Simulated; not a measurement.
# Al3Ag2: the cost of one run

Method: DFT PBE, scalar-relativistic, plane waves, PAW.

3 further runs of the same task are left out: 1 that didn't finish, 2 set aside as unsound or not needed.

## (1) The system as given

The structure is trigonal, space group P-3m1 (No. 164). Conventional cell: a = 4.143 Å, b = 4.143 Å, c = 5.040 Å, α = 90.00°, β = 90.00°, γ = 120.00°. Al (site symmetry -3m) has 6 Cu at 2.52 Å as nearest neighbours. Al (site symmetry 3m) is surrounded by 5 Cu at 2.46 to 2.58 Å and 3 Al at 2.82 Å. Cu (site symmetry 3m) is surrounded by 8 Al at 2.46 to 2.58 Å.

Coordinates:

```
CELL_PARAMETERS angstrom
4.14265 0.00000 0.00000
-2.07133 3.58764 0.00000
0.00000 0.00000 5.04027
ATOMIC_POSITIONS crystal
Al 0.00000 0.00000 0.00000
Al 0.33333 0.66667 0.35119
Al 0.66667 0.33333 0.64881
Cu 0.33333 0.66667 0.84018
Cu 0.66667 0.33333 0.15982
```

It goes back to an entry of the Materials Project, which need not be the stable form.

It is the result of an earlier relaxation at this level (volume 14.98 Å³/atom; gap on the mesh: none (metal)).

## (2) Swap Cu → Ag

Al3Ag2 starts from the relaxed positions of Al3Cu2, with all lengths scaled by 1.028, a guess from tabulated radii.

## (3) Quick check of gap, pressure and forces (Al3Ag2)

input.yaml reads:

```yaml
crystal:
  lattice:
    - [4.2568455441, 0.0, 0.0]
    - [-2.128422772, 3.6865363812, 0.0]
    - [0.0, 0.0, 5.1792088715]
  atoms:
    - { symbol: Al, position: [0.0, 0.0, 0.0] }
    - { symbol: Al, position: [0.3333333333, 0.6666666667, 0.3511894952] }
    - { symbol: Al, position: [0.6666666667, 0.3333333333, 0.6488105048] }
    - { symbol: Ag, position: [0.3333333333, 0.6666666667, 0.8401750527] }
    - { symbol: Ag, position: [0.6666666667, 0.3333333333, 0.1598249473] }
basis:
  ecutwfc: 420
kpoints:
  mp_grid: { grid: [6, 6, 4] }
hamiltonian:
  xc: pbe
scf:
  occupations: { method: gaussian, width: 0.1 }
output:
  forces: true
  stress: true
  eigenvalues: true
```

Command:

```bash
> dft run input.yaml --threads 1 --pin off --max-ram 2560MiB --backend cpu --events-out ev --progress --plain --runs-dir out
```

**Question.** How long does this run take on 1 thread of AMD EPYC 9R45 (Zen 5), shared host, and how much memory does it need?

About 1.1 s, with a peak of 0.38 GiB.
